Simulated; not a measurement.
Debugging energies of removing a hydrogen of C2H3NO, SMILES C=NC=O (Python API).

`bde_c2h3no.py`
```python
"""Cost of removing each kind of hydrogen from C2H3NO, fragments frozen."""

import dft as az

BASIS = "cc-pVTZ"
FUNCTIONAL = "HF"


def single_point(molecule, charge=0, unpaired=0):
    calc = (
        molecule.calculation()
        .basis(gaussian=BASIS)
        .functional(FUNCTIONAL)
        .hubbard("C", "p", u_eff=4.0)
    )
    if charge:
        calc = calc.charge(charge)
    if unpaired:
        calc = calc.spin("collinear", total=unpaired)
    report = calc.run(threads=1).report
    if report["published_state_doubts"]:
        print("  doubts:", report["published_state_doubts"])
    return report["free_energy_ev"]

GEOMETRY = """
C    -0.68300    0.81000   -0.02410
N     0.27970    0.37720    0.60010
C     0.74650   -0.81140    0.12240
O     0.42410   -1.44650   -0.81900
H    -1.20480    0.36140   -0.92400
H    -1.17510    1.82550    0.28780
H     1.67390   -1.18420    0.71110
"""

def without(molecule, index):
    rest = az.Crystal.molecule()
    for i, site in enumerate(molecule.cartesian_sites):
        if i != index:
            rest = rest.atom(site.symbol, site.position_ang)
    return rest


def main() -> None:
    mol = az.Crystal.molecule()
    for line in GEOMETRY.strip().splitlines():
        symbol, *xyz = line.split()
        mol = mol.atom(symbol, [float(v) for v in xyz])

    whole = single_point(mol, 0)
    hydrogen = single_point(az.Crystal.molecule().atom("H", (0, 0, 0)), 0, 1)
    print(f"E(molecule) = {whole:.5f} eV, E(H) = {hydrogen:.5f} eV")
    for index in [5, 6]:
        radical = single_point(without(mol, index), 0, 1)
        print(f"H{index}: homolysis {23.060548 * (radical + hydrogen - whole):.1f} kcal/mol")
        anion = single_point(without(mol, index), -1)
        print(f"H{index}: loss of a proton {23.060548 * (anion - whole):.1f} kcal/mol")


if __name__ == "__main__":
    main()
```

Output of `python bde_c2h3no.py`:
```text
Traceback (most recent call last):
  File "bde_c2h3no.py", line 60, in <module>
    main()
    ~~~~^^
  File "bde_c2h3no.py", line 49, in main
    whole = single_point(mol, 0)
  File "bde_c2h3no.py", line 20, in single_point
    report = calc.run(threads=1).report
             ~~~~~~~~^^^^^^^^^^^
  ...
dft.RefusalError: invalid value for `basis.gaussian`: such a run doesn't read hamiltonian.hubbard; remove what it names
```
(Library frames cut from the traceback.)

What is wrong, and how is it mended?

The fault: a Hubbard U isn't read in a Gaussian basis. The change:

```diff
--- before
+++ after
@@ -13,3 +13,2 @@
         .functional(FUNCTIONAL)
-        .hubbard("C", "p", u_eff=4.0)
     )
```

The mended script runs so:

Output of `python bde_c2h3no.py`:
```text
E(molecule) = -5627.87283 eV, E(H) = -13.60052 eV
H5: homolysis 84.1 kcal/mol
H5: loss of a proton 410.9 kcal/mol
H6: homolysis 79.1 kcal/mol
H6: loss of a proton 432.3 kcal/mol
```

Notes:
- Total energies depend on the basis set; only differences at equal settings carry meaning.
- The geometry is a force-field or estimated start, not a minimum of this method, and the basis set is short of its limit. All parts are taken at fixed geometry, without zero-point energy.
- The expectation value of S² is noticeably off S(S+1) in at least one run, so that state is spin-contaminated.
- Hartree-Fock leaves correlation out, so bond, atomisation and ionisation energies come out well too low.
- Anions want diffuse functions, which this basis lacks.
- Finished in 8.5 s on 1 thread of AMD EPYC 9R45 96-Core Processor (Zen 5) (shared host), peak memory 0.41 GiB.

(Lines on the test bed's own set-up are left out of the output.)
